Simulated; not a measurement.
# C2H6FNOSi: molecular dynamics

The plan is to follow the molecule's vibrations and see whether its bonds hold. The start is relaxed first. Runs: 173 steps of 0.5 fs at constant energy, with velocities drawn for 1000 K; 303 steps of 0.5 fs under a Nosé-Hoover thermostat, set from 3000 K to 10 K by a schedule. SMILES of the start: N[Si]1(F)COC1.

Method: UKS PBE0-D4/STO-3G.

### 1 The starting structure

Bond lengths: N1–Si2 1.662 Å, Si2–F3 1.559 Å, Si2–C4 1.875 Å, C4–O5 1.509 Å, Si2–C6 1.851 Å, O5–C6 1.425 Å, N1–H7 0.974 Å, N1–H8 1.060 Å, C4–H9 1.147 Å, C4–H10 1.017 Å, C6–H11 1.078 Å, C6–H12 1.075 Å. Angles (14 of 22 angles, heavy atoms first): N1–Si2–F3 108.6°, N1–Si2–C4 123.0°, N1–Si2–C6 119.9°, F3–Si2–C4 114.6°, F3–Si2–C6 114.2°, C4–Si2–C6 72.8°, Si2–C4–O5 87.6°, C4–O5–C6 97.9°, Si2–C6–O5 91.1°, Si2–N1–H7 112.1°, Si2–N1–H8 105.7°, Si2–C4–H9 112.6°, Si2–C4–H10 119.3°, O5–C4–H9 109.0°.

Coordinates:

```xyz
12

N    -0.8899   -0.6468    1.6577
Si    0.3007   -0.3991    0.5244
F     1.5221   -1.3013    0.8796
C     0.7497    1.2993   -0.1311
O    -0.2115    1.0452   -1.2661
C    -0.1296   -0.3773   -1.2758
H    -1.1241   -1.5886    1.7443
H    -1.7451   -0.1383    1.2914
H     0.3392    2.1470    0.5232
H     1.7013    1.4780   -0.4411
H     0.6322   -0.7354   -1.9486
H    -1.0682   -0.8380   -1.5239
```

### 2 Preparing the start

The input, input.yaml:

```yaml
crystal:
  periodic: [false, false, false]
  atoms:
    - { symbol: "N", position_ang: [-0.8899, -0.6468, 1.6577] }
    - { symbol: Si, position_ang: [0.3007, -0.3991, 0.5244] }
    - { symbol: F, position_ang: [1.5221, -1.3013, 0.8796] }
    - { symbol: C, position_ang: [0.7497, 1.2993, -0.1311] }
    - { symbol: O, position_ang: [-0.2115, 1.0452, -1.2661] }
    - { symbol: C, position_ang: [-0.1296, -0.3773, -1.2758] }
    - { symbol: H, position_ang: [-1.1241, -1.5886, 1.7443] }
    - { symbol: H, position_ang: [-1.7451, -0.1383, 1.2914] }
    - { symbol: H, position_ang: [0.3392, 2.147, 0.5232] }
    - { symbol: H, position_ang: [1.7013, 1.478, -0.4411] }
    - { symbol: H, position_ang: [0.6322, -0.7354, -1.9486] }
    - { symbol: H, position_ang: [-1.0682, -0.838, -1.5239] }
magnetization:
  spin_polarized: true
basis:
  gaussian: { orbitals: STO-3G }
hamiltonian:
  xc: pbe0
  dispersion: d4
relax:
  f_tol: 0.02
  max_steps: 40
```

The run is started by

```
> dft run input.yaml --threads 1 --pin off --max-ram 2048MiB --backend cpu --events-out ev --progress --plain --runs-dir out
```

Output, cut to the lines that bear on the results:

```text
Warning: RAYON_NUM_THREADS=1 ignored (pool sized by the plan → 1); use --threads N
[...]
Functional definition: PBE0
[...]
594 factors; integrals over basis functions are off by at most 1.3e-5 eV
[...]
mean field -16086.90993905 eV, -591.1830361608 hartree, gradient 2.9e-5 eV, S^2 0.000000; 0 other end points of the search recorded, 0 dependent functions left out
[...]
reference -16086.90995669 eV, -591.1830368092 hartree; 28, 28 occupied and 12, 12 virtual orbitals, 594 factors
relax step   1: F+E_penalty+E_count = -16087.13186058 eV  Δ(F+E_penalty+E_count) = +0.000e0 eV  max|allowed force component| = 6.338e0 eV/Å  Δτ_max = 0.0000 Å  (23 SCF iters, accepted)
[...]
relax step   3: F+E_penalty+E_count = -16088.21048517 eV  Δ(F+E_penalty+E_count) = -9.234e-2 eV  max|allowed force component| = 5.696e-1 eV/Å  Δτ_max = 0.0785 Å  (26 SCF iters, accepted)
[...]
relax step   5: F+E_penalty+E_count = -16088.23211562 eV  Δ(F+E_penalty+E_count) = -5.074e-3 eV  max|allowed force component| = 8.671e-2 eV/Å  Δτ_max = 0.0339 Å  (25 SCF iters, accepted)
[...]
relax step   7: F+E_penalty+E_count = -16088.23762282 eV  Δ(F+E_penalty+E_count) = -2.465e-3 eV  max|allowed force component| = 7.845e-2 eV/Å  Δτ_max = 0.0721 Å  (24 SCF iters, accepted)
[...]
relax step   9: F+E_penalty+E_count = -16088.23865891 eV  Δ(F+E_penalty+E_count) = -2.689e-4 eV  max|allowed force component| = 3.919e-2 eV/Å  Δτ_max = 0.0174 Å  (27 SCF iters, accepted)
[...]
594 factors; integrals over basis functions are off by at most 1.0e-5 eV
mean field -16088.02111079 eV, -591.2238709692 hartree, gradient 2.7e-5 eV, S^2 0.000000; 1 other end points of the search recorded, 0 dependent functions left out
[...]
reference -16088.02112885 eV, -591.2238716330 hartree; 28, 28 occupied and 12, 12 virtual orbitals, 594 factors
Total energy: -16088.23879957 eV, -591.2318708841 hartree
Atom 0 at    -0.836631    -0.631878     1.724121 Å, force     0.003308     0.000210    -0.006100 eV/Å
Atom 1 at     0.347153    -0.446034     0.450679 Å, force     0.002630    -0.003784     0.007150 eV/Å
Atom 2 at     1.613168    -1.393616     0.840736 Å, force    -0.001695    -0.001264     0.002344 eV/Å
Atom 3 at     0.657548     1.321725    -0.092861 Å, force    -0.001553    -0.001169    -0.003252 eV/Å
Atom 4 at     0.177158     1.041355    -1.480159 Å, force     0.000254     0.001829    -0.000123 eV/Å
Atom 5 at    -0.122243    -0.417760    -1.376297 Å, force    -0.001636     0.004310    -0.001657 eV/Å
Atom 6 at    -1.147255    -1.616938     1.864383 Å, force     0.001102     0.000873     0.000345 eV/Å
Atom 7 at    -1.703947    -0.082726     1.546127 Å, force    -0.001362    -0.000953     0.002340 eV/Å
Atom 8 at     0.047821     2.114278     0.380580 Å, force    -0.000048    -0.000429    -0.002302 eV/Å
Atom 9 at     1.706105     1.675121    -0.104159 Å, force    -0.001851    -0.001402    -0.000211 eV/Å
Atom 10 at     0.513730    -0.999862    -2.070844 Å, force    -0.000803     0.000759     0.002198 eV/Å
Atom 11 at    -1.175807    -0.618965    -1.648307 Å, force     0.001654     0.001020    -0.000732 eV/Å
Dipole moment:    -0.256370    -0.295369     0.138659 e Å
```

Wall time 57 s (1 thread of Arm Neoverse V1, shared host); peak memory 0.2 GiB.

The steps of the relaxation:

```tsv
step	energy from step 1 (eV)	largest force component (eV/Å)
1	0.0000	6.3384
2	-0.9863	1.2687
3	-1.0786	0.5696
4	-1.0952	0.1709
5	-1.1003	0.0867
6	-1.1033	0.1118
7	-1.1058	0.0785
8	-1.1065	0.0356
9	-1.1068	0.0392
10	-1.1069	0.0257
11	-1.1069	0.0072
```

Step 1 is the start.

After: Bond lengths: N1–Si2 1.749 Å, Si2–F3 1.629 Å, Si2–C4 1.875 Å, C4–O5 1.495 Å, Si2–C6 1.887 Å, O5–C6 1.493 Å, N1–H7 1.042 Å, N1–H8 1.042 Å, C4–H9 1.106 Å, C4–H10 1.107 Å, C6–H11 1.107 Å, C6–H12 1.107 Å. Angles (14 of 22 angles, heavy atoms first): N1–Si2–F3 106.9°, N1–Si2–C4 115.0°, N1–Si2–C6 122.6°, F3–Si2–C4 119.3°, F3–Si2–C6 115.7°, C4–Si2–C6 75.3°, Si2–C4–O5 92.2°, C4–O5–C6 100.6°, Si2–C6–O5 91.8°, Si2–N1–H7 113.6°, Si2–N1–H8 112.5°, Si2–C4–H9 117.4°, Si2–C4–H10 117.4°, O5–C4–H9 110.8°.

### 3 Run 1

173 steps of 0.5 fs at constant energy, with velocities drawn for 1000 K, from the relaxed start. H is given a mass of 10 u.

The input, input.yaml:

```yaml
crystal:
  periodic: [false, false, false]
  atoms:
    - { symbol: "N", position_ang: [-0.836631, -0.631878, 1.724121] }
    - { symbol: Si, position_ang: [0.347153, -0.446034, 0.450679] }
    - { symbol: F, position_ang: [1.613168, -1.393616, 0.840736] }
    - { symbol: C, position_ang: [0.657548, 1.321725, -0.092861] }
    - { symbol: O, position_ang: [0.177158, 1.041355, -1.480159] }
    - { symbol: C, position_ang: [-0.122243, -0.41776, -1.376297] }
    - { symbol: H, position_ang: [-1.147255, -1.616938, 1.864383] }
    - { symbol: H, position_ang: [-1.703947, -0.082726, 1.546127] }
    - { symbol: H, position_ang: [0.047821, 2.114278, 0.38058] }
    - { symbol: H, position_ang: [1.706105, 1.675121, -0.104159] }
    - { symbol: H, position_ang: [0.51373, -0.999862, -2.070844] }
    - { symbol: H, position_ang: [-1.175807, -0.618965, -1.648307] }
magnetization:
  spin_polarized: true
basis:
  gaussian: { orbitals: STO-3G }
hamiltonian:
  xc: pbe0
  dispersion: d4
md:
  timestep: 0.5
  n_steps: 173
  ensemble: nve
  temperature: 1000.0
  initial_velocities: maxwell_boltzmann
  seed: 778896
  masses: [{ species: H, mass: 10.0 }]
```

The run is started by

```
> dft run input.yaml --threads 1 --pin off --max-ram 2048MiB --backend cpu --events-out ev --progress --plain --runs-dir out
```

Output, cut to the lines that bear on the results:

```text
Warning: RAYON_NUM_THREADS=1 ignored (pool sized by the plan → 1); use --threads N
[...]
Functional definition: PBE0
[...]
590 factors; integrals over basis functions are off by at most 1.0e-5 eV
[...]
mean field -16088.02111443 eV, -591.2238711029 hartree, gradient 3.9e-5 eV, S^2 0.000000; 0 other end points of the search recorded, 0 dependent functions left out
[...]
reference -16088.02113260 eV, -591.2238717706 hartree; 28, 28 occupied and 12, 12 virtual orbitals, 590 factors
md step     0: t =     0.00 fs  T =  1000.0 K  F+E_penalty+E_count = -16088.23878514 eV  E_kin = 1.292600 eV  conserved = -16086.94618515 eV  (23 SCF iters)
[...]
md step    21: t =    10.50 fs  T =   597.4 K  F+E_penalty+E_count = -16087.71753967 eV  E_kin = 0.772226 eV  conserved = -16086.94531344 eV  (27 SCF iters)
[...]
md step    42: t =    21.00 fs  T =   428.6 K  F+E_penalty+E_count = -16087.49904124 eV  E_kin = 0.554036 eV  conserved = -16086.94500568 eV  (23 SCF iters)
[...]
md step    63: t =    31.50 fs  T =   511.5 K  F+E_penalty+E_count = -16087.60617060 eV  E_kin = 0.661202 eV  conserved = -16086.94496893 eV  (26 SCF iters)
[...]
md step    84: t =    42.00 fs  T =   526.4 K  F+E_penalty+E_count = -16087.62520352 eV  E_kin = 0.680382 eV  conserved = -16086.94482177 eV  (22 SCF iters)
md step    85: t =    42.50 fs  T =   559.5 K  F+E_penalty+E_count = -16087.66824634 eV  E_kin = 0.723155 eV  conserved = -16086.94509095 eV  (23 SCF iters)
```

### 4 The log goes on: dynamics from the start

Output, continued, cut to the lines that bear on the results:

```text
md step    86: t =    43.00 fs  T =   590.6 K  F+E_penalty+E_count = -16087.70874962 eV  E_kin = 0.763397 eV  conserved = -16086.94535244 eV  (26 SCF iters)
[...]
md step   108: t =    54.00 fs  T =   404.0 K  F+E_penalty+E_count = -16087.46723367 eV  E_kin = 0.522221 eV  conserved = -16086.94501283 eV  (25 SCF iters)
[...]
md step   130: t =    65.00 fs  T =   436.5 K  F+E_penalty+E_count = -16087.50921732 eV  E_kin = 0.564254 eV  conserved = -16086.94496297 eV  (25 SCF iters)
[...]
md step   152: t =    76.00 fs  T =   574.7 K  F+E_penalty+E_count = -16087.68817483 eV  E_kin = 0.742870 eV  conserved = -16086.94530495 eV  (23 SCF iters)
[...]
md step   172: t =    86.00 fs  T =   432.3 K  F+E_penalty+E_count = -16087.50345934 eV  E_kin = 0.558760 eV  conserved = -16086.94469954 eV  (24 SCF iters)
[...]
Atom 2 at     1.619770    -1.238444     0.841428 Å, force    -0.320169    -0.118579     0.205051 eV/Å
Atom 3 at     0.648695     1.382185    -0.089597 Å, force     2.587461    -2.618535    -2.238275 eV/Å
Atom 4 at     0.051854     1.042574    -1.491181 Å, force     0.975504     0.718517     1.246298 eV/Å
Atom 5 at    -0.057249    -0.447301    -1.380038 Å, force    -1.549419    -0.017457     0.160857 eV/Å
Atom 6 at    -1.198332    -1.740620     1.594418 Å, force    -0.712889     0.316024     0.599580 eV/Å
Atom 7 at    -1.690415    -0.115286     1.967878 Å, force    -0.027153    -0.243621    -0.324737 eV/Å
Atom 8 at     0.328541     2.260274     0.424648 Å, force    -1.380382     1.342264     0.215151 eV/Å
Atom 9 at     1.795291     1.578301    -0.263833 Å, force    -2.046633    -0.691537     0.538973 eV/Å
Atom 10 at     0.547156    -1.110627    -2.025663 Å, force     1.182973     0.713750     0.097518 eV/Å
Atom 11 at    -1.051920    -0.686284    -1.792072 Å, force    -0.572732    -0.082969     0.581272 eV/Å
Dipole moment:    -0.310745    -0.218539     0.250703 e Å
```

It took 12 min on 1 thread of Arm Neoverse V1, shared host; peak memory 0.15 GiB.

### 5 What the atoms did

One step in 7; energies are changes from step 0:

```tsv
time (fs)	T (K)	potential energy change (meV/atom)	total energy change (meV/atom)
0.0	1000	0.0	0.00
3.5	713	31.0	0.13
7.0	488	55.3	0.17
10.5	597	43.4	0.07
14.0	514	52.5	0.09
17.5	315	73.9	0.17
21.0	429	61.6	0.10
24.5	503	53.6	0.08
28.0	435	61.0	0.14
31.5	512	52.7	0.10
35.0	547	48.9	0.08
38.5	442	60.3	0.14
42.0	526	51.1	0.11
45.5	625	40.4	0.04
49.0	357	69.4	0.16
52.5	329	72.5	0.14
56.0	478	56.3	0.07
59.5	417	62.9	0.10
63.0	345	70.8	0.16
66.5	510	52.9	0.06
70.0	477	56.4	0.12
73.5	500	53.9	0.12
77.0	574	46.0	0.08
80.5	443	60.2	0.12
84.0	360	69.0	0.16
86.5	458	58.5	0.11
```

time (fs), T (K) and a bar:
```
      0.0       1000 ##############################
      4.0        656 ###############
      7.5        494 #######
     11.5        609 #############
     15.0        443 #####
     19.0        331 
     22.5        493 #######
     26.5        455 ######
     30.0        465 ######
     34.0        555 ##########
     37.5        474 ######
     41.5        495 #######
     45.0        640 ##############
     49.0        357 #
     52.5        329 
     56.5        484 #######
     60.0        396 ###
     64.0        382 ##
     67.5        529 #########
     71.5        454 ######
     75.0        555 ##########
     79.0        514 ########
     82.5        367 ##
     86.5        458 ######
```

### 6 Positions and forces

Positions (Å) and forces (eV/Å):

```xyz
12
time_fs=11.0 T=606 dE=0.5097
N    -0.790   -0.678    1.799   -1.143   -0.273   -0.097
Si    0.325   -0.420    0.464    1.371   -0.532    1.299
F     1.588   -1.435    0.813   -0.494    0.749   -0.150
C     0.633    1.383   -0.104   -0.058    0.625    1.550
O     0.143    1.010   -1.425    0.009   -0.042   -1.824
C    -0.082   -0.490   -1.332   -0.993    1.858   -1.296
H    -1.216   -1.639    1.778    0.823   -0.484    0.075
H    -1.674   -0.172    1.576   -0.141    1.014    0.112
H     0.113    2.341    0.308    0.276   -2.004   -0.532
H     1.698    1.702   -0.139    0.129   -0.332   -0.055
H     0.522   -1.069   -2.063    0.333    0.215    0.414
H    -1.121   -0.559   -1.710   -0.112   -0.793    0.503
12
time_fs=21.5 T=454 dE=0.7068
N    -0.814   -0.737    1.860   -0.109    0.317   -0.882
Si    0.341   -0.409    0.514   -1.482    0.504   -0.494
F     1.545   -1.440    0.782    0.942   -0.112    0.322
C     0.613    1.429   -0.032    1.507   -1.647   -3.255
O     0.117    0.999   -1.471    1.272    2.565    1.155
C    -0.081   -0.431   -1.363   -0.748   -1.064    0.778
H    -1.206   -1.704    1.701    0.279   -0.131    0.101
H    -1.663   -0.163    1.616   -0.049    0.239    0.276
H     0.182    2.411    0.205   -0.959   -0.330    0.727
H     1.709    1.702   -0.170   -0.756   -0.620    0.367
H     0.554   -1.105   -2.011    0.038    0.885    0.431
H    -1.121   -0.584   -1.733    0.064   -0.606    0.475
12
time_fs=32.5 T=538 dE=0.5985
N    -0.849   -0.782    1.858    0.567    0.400   -0.753
Si    0.314   -0.383    0.550   -0.315    0.093   -1.341
F     1.543   -1.444    0.764    0.099    0.436    0.210
C     0.657    1.381   -0.169   -0.839    2.393    2.643
O     0.157    1.103   -1.475   -0.956   -2.781   -1.762
C    -0.121   -0.406   -1.336    0.160    0.564    0.262
H    -1.166   -1.776    1.635   -0.369    0.855    0.213
H    -1.662   -0.127    1.687   -0.202   -0.771    0.201
H     0.178    2.397    0.162    0.374   -2.088    0.158
H     1.707    1.651   -0.176    1.368   -0.139   -0.125
H     0.591   -1.052   -1.913   -0.108    0.652    0.073
H    -1.134   -0.677   -1.713    0.221    0.386    0.220
12
time_fs=43.0 T=591 dE=0.5300
N    -0.845   -0.792    1.803   -0.007    0.560    0.078
Si    0.277   -0.352    0.536    1.669   -0.059   -0.858
F     1.549   -1.423    0.760   -0.880    1.141   -0.021
C     0.680    1.421   -0.176    1.965   -3.072   -0.621
O     0.155    1.073   -1.544   -0.138   -0.118    1.202
C    -0.143   -0.359   -1.284   -0.798   -1.056   -1.113
H    -1.161   -1.769    1.593   -0.388    0.225    0.213
H    -1.683   -0.162    1.774   -0.122   -0.471    0.079
H     0.165    2.260    0.173   -1.055    2.379    1.198
H     1.804    1.590   -0.191   -1.151    0.216   -0.052
H     0.621   -0.940   -1.815    0.175   -0.541   -0.378
H    -1.139   -0.732   -1.673    0.729    0.796    0.271
12
time_fs=54.0 T=404 dE=0.7716
N    -0.838   -0.767    1.748   -0.472    0.003    0.461
Si    0.289   -0.328    0.489   -0.501   -0.964    0.400
F     1.515   -1.345    0.756    0.654   -0.295    0.214
C     0.757    1.331   -0.174   -2.369    3.068   -0.126
O     0.141    1.026   -1.558    0.539    1.566    1.842
C    -0.174   -0.379   -1.291    1.031   -0.502    0.126
H    -1.190   -1.732    1.572    0.311   -0.229    0.022
H    -1.722   -0.240    1.875    0.145    0.644   -0.183
H     0.124    2.242    0.265    2.029   -1.806   -0.864
H     1.848    1.551   -0.217   -0.451    0.284   -0.061
H     0.660   -0.884   -1.755    0.146   -1.556   -1.001
H    -1.126   -0.731   -1.631   -1.063   -0.212   -0.830
12
time_fs=65.0 T=437 dE=0.7296
N    -0.861   -0.744    1.726   -0.091   -0.400    0.059
Si    0.285   -0.329    0.458   -1.242    0.411    1.473
F     1.519   -1.282    0.766    1.386   -0.976    0.471
C     0.708    1.381   -0.189    2.708   -3.048    0.678
O     0.146    1.062   -1.472   -1.406   -0.963   -2.164
C    -0.142   -0.434   -1.313    0.005    0.736   -1.095
H    -1.192   -1.717    1.557    0.234   -0.212    0.108
H    -1.747   -0.251    1.952    0.335    0.768   -0.422
H     0.229    2.144    0.316   -1.355    3.057    1.222
H     1.825    1.548   -0.246   -0.910    0.249    0.152
H     0.708   -0.984   -1.802   -1.131   -0.012   -0.446
H    -1.182   -0.738   -1.663    1.468    0.389   -0.038
12
time_fs=75.5 T=567 dE=0.5605
N    -0.895   -0.742    1.713    0.132    0.057    0.070
Si    0.247   -0.333    0.475    1.377   -2.452   -0.131
F     1.586   -1.267    0.799   -0.853    0.374    0.080
C     0.738    1.308   -0.128   -2.181    3.162    0.013
O     0.087    1.055   -1.483    0.567   -0.127    0.238
C    -0.111   -0.434   -1.393    0.677   -0.383    1.231
H    -1.175   -1.727    1.554   -0.390   -0.057    0.357
H    -1.734   -0.188    1.984    0.314    0.005   -0.435
H     0.274    2.229    0.410    0.515   -1.444   -1.216
H     1.781    1.578   -0.267    0.901   -0.293    0.109
H     0.665   -1.098   -1.910   -0.924    1.194    0.114
H    -1.122   -0.713   -1.712   -0.135   -0.034   -0.430
12
time_fs=86.5 T=458 dE=0.7015
N    -0.915   -0.747    1.702    0.610   -0.564   -0.220
Si    0.255   -0.406    0.490    1.254    1.246   -0.861
F     1.620   -1.238    0.841   -0.320   -0.119    0.205
C     0.649    1.382   -0.090    2.587   -2.619   -2.238
O     0.052    1.043   -1.491    0.976    0.719    1.246
C    -0.057   -0.447   -1.380   -1.549   -0.018    0.161
H    -1.198   -1.741    1.594   -0.713    0.316    0.600
H    -1.690   -0.115    1.968   -0.027   -0.244   -0.325
H     0.329    2.260    0.425   -1.380    1.342    0.215
H     1.795    1.578   -0.264   -2.047   -0.692    0.539
H     0.547   -1.111   -2.026    1.183    0.714    0.098
H    -1.052   -0.686   -1.792   -0.573   -0.083    0.581
```

On run 1: The temperature starts at 1000 K and averages 453 K in the second half, where it ranges from 289 to 643 K. About half is expected from a start at a minimum: kinetic energy passes into potential energy until both shares match. The total energy strays from its start by at most 0.18 meV/atom, 0.3 % of the mean kinetic energy, which is good for a step of 0.5 fs. The bonding pattern survives the run.

### 7 Run 2

303 steps of 0.5 fs under a Nosé-Hoover thermostat, set from 3000 K to 10 K by a schedule, from the relaxed start.

Edit input.yaml of step 3 so:

```diff
@@ -24,7 +24,10 @@
   timestep: 0.5
-  n_steps: 173
-  ensemble: nve
-  temperature: 1000.0
+  n_steps: 303
+  ensemble: nvt_nose_hoover
+  temperature: 3000.0
   initial_velocities: maxwell_boltzmann
-  seed: 778896
-  masses: [{ species: H, mass: 10.0 }]
+  seed: 273297
+  nose_hoover: { tau: 50.0, chain_length: 3 }
+  temperature_schedule:
+    - { n_steps: 75, end_temperature: 3000.0 }
+    - { n_steps: 227, end_temperature: 10.0 }
```

The run is started by

```
> dft run input.yaml --threads 1 --pin off --max-ram 2048MiB --backend cpu --events-out ev --progress --plain --runs-dir out
```

Output, cut to the lines that bear on the results:

```text
Warning: RAYON_NUM_THREADS=1 ignored (pool sized by the plan → 1); use --threads N
[...]
Functional definition: PBE0
[...]
590 factors; integrals over basis functions are off by at most 1.0e-5 eV
[...]
mean field -16088.02111443 eV, -591.2238711029 hartree, gradient 3.9e-5 eV, S^2 0.000000; 0 other end points of the search recorded, 0 dependent functions left out
[...]
reference -16088.02113260 eV, -591.2238717706 hartree; 28, 28 occupied and 12, 12 virtual orbitals, 590 factors
md step     0: t =     0.00 fs  T =  3000.0 K (target 3000.0 K)  F+E_penalty+E_count = -16088.23878514 eV  E_kin = 3.877800 eV  conserved = -16084.36098517 eV  (23 SCF iters)
[...]
md step    16: t =     8.00 fs  T =  1311.8 K (target 3000.0 K)  F+E_penalty+E_count = -16086.01219777 eV  E_kin = 1.695693 eV  conserved = -16084.32989959 eV  (27 SCF iters, 3 dispersion substeps)
[...]
md step    32: t =    16.00 fs  T =  1363.8 K (target 3000.0 K)  F+E_penalty+E_count = -16086.00166113 eV  E_kin = 1.762787 eV  conserved = -16084.32869888 eV  (27 SCF iters, 3 dispersion substeps)
[...]
md step    48: t =    24.00 fs  T =  1535.9 K (target 3000.0 K)  F+E_penalty+E_count = -16086.11618250 eV  E_kin = 1.985277 eV  conserved = -16084.33367104 eV  (27 SCF iters, 3 dispersion substeps)
[...]
md step    62: t =    31.00 fs  T =  1641.3 K (target 3000.0 K)  F+E_penalty+E_count = -16086.11235654 eV  E_kin = 2.121583 eV  conserved = -16084.34774950 eV  (29 SCF iters, 3 dispersion substeps)
md step    63: t =    31.50 fs  T =  1497.9 K (target 3000.0 K)  F+E_penalty+E_count = -16085.90353036 eV  E_kin = 1.936135 eV  conserved = -16084.33620993 eV  (28 SCF iters, 3 dispersion substeps)
```

### 8 More of the same log: dynamics from the start

The log, continued, cut to the lines that bear on the results:

```text
md step    64: t =    32.00 fs  T =  1337.8 K (target 3000.0 K)  F+E_penalty+E_count = -16085.68012859 eV  E_kin = 1.729237 eV  conserved = -16084.33060158 eV  (29 SCF iters, 3 dispersion substeps)
[...]
md step    85: t =    42.50 fs  T =  1639.8 K (target 2874.9 K)  F+E_penalty+E_count = -16085.74609403 eV  E_kin = 2.119600 eV  conserved = -16084.33247318 eV  (28 SCF iters, 3 dispersion substeps)
[...]
md step   106: t =    53.00 fs  T =  1674.1 K (target 2598.3 K)  F+E_penalty+E_count = -16085.44509569 eV  E_kin = 2.163934 eV  conserved = -16084.32458437 eV  (27 SCF iters, 3 dispersion substeps)
[...]
md step   127: t =    63.50 fs  T =  1660.5 K (target 2321.7 K)  F+E_penalty+E_count = -16085.10424975 eV  E_kin = 2.146399 eV  conserved = -16084.32786637 eV  (29 SCF iters, 3 dispersion substeps)
[...]
md step   146: t =    73.00 fs  T =  1636.8 K (target 2071.4 K)  F+E_penalty+E_count = -16084.81258749 eV  E_kin = 2.115754 eV  conserved = -16084.32417512 eV  (30 SCF iters, 3 dispersion substeps)
md step   147: t =    73.50 fs  T =  1634.1 K (target 2058.2 K)  F+E_penalty+E_count = -16084.80053184 eV  E_kin = 2.112255 eV  conserved = -16084.32502350 eV  (30 SCF iters, 3 dispersion substeps)
```

[end of part 1 of 2]
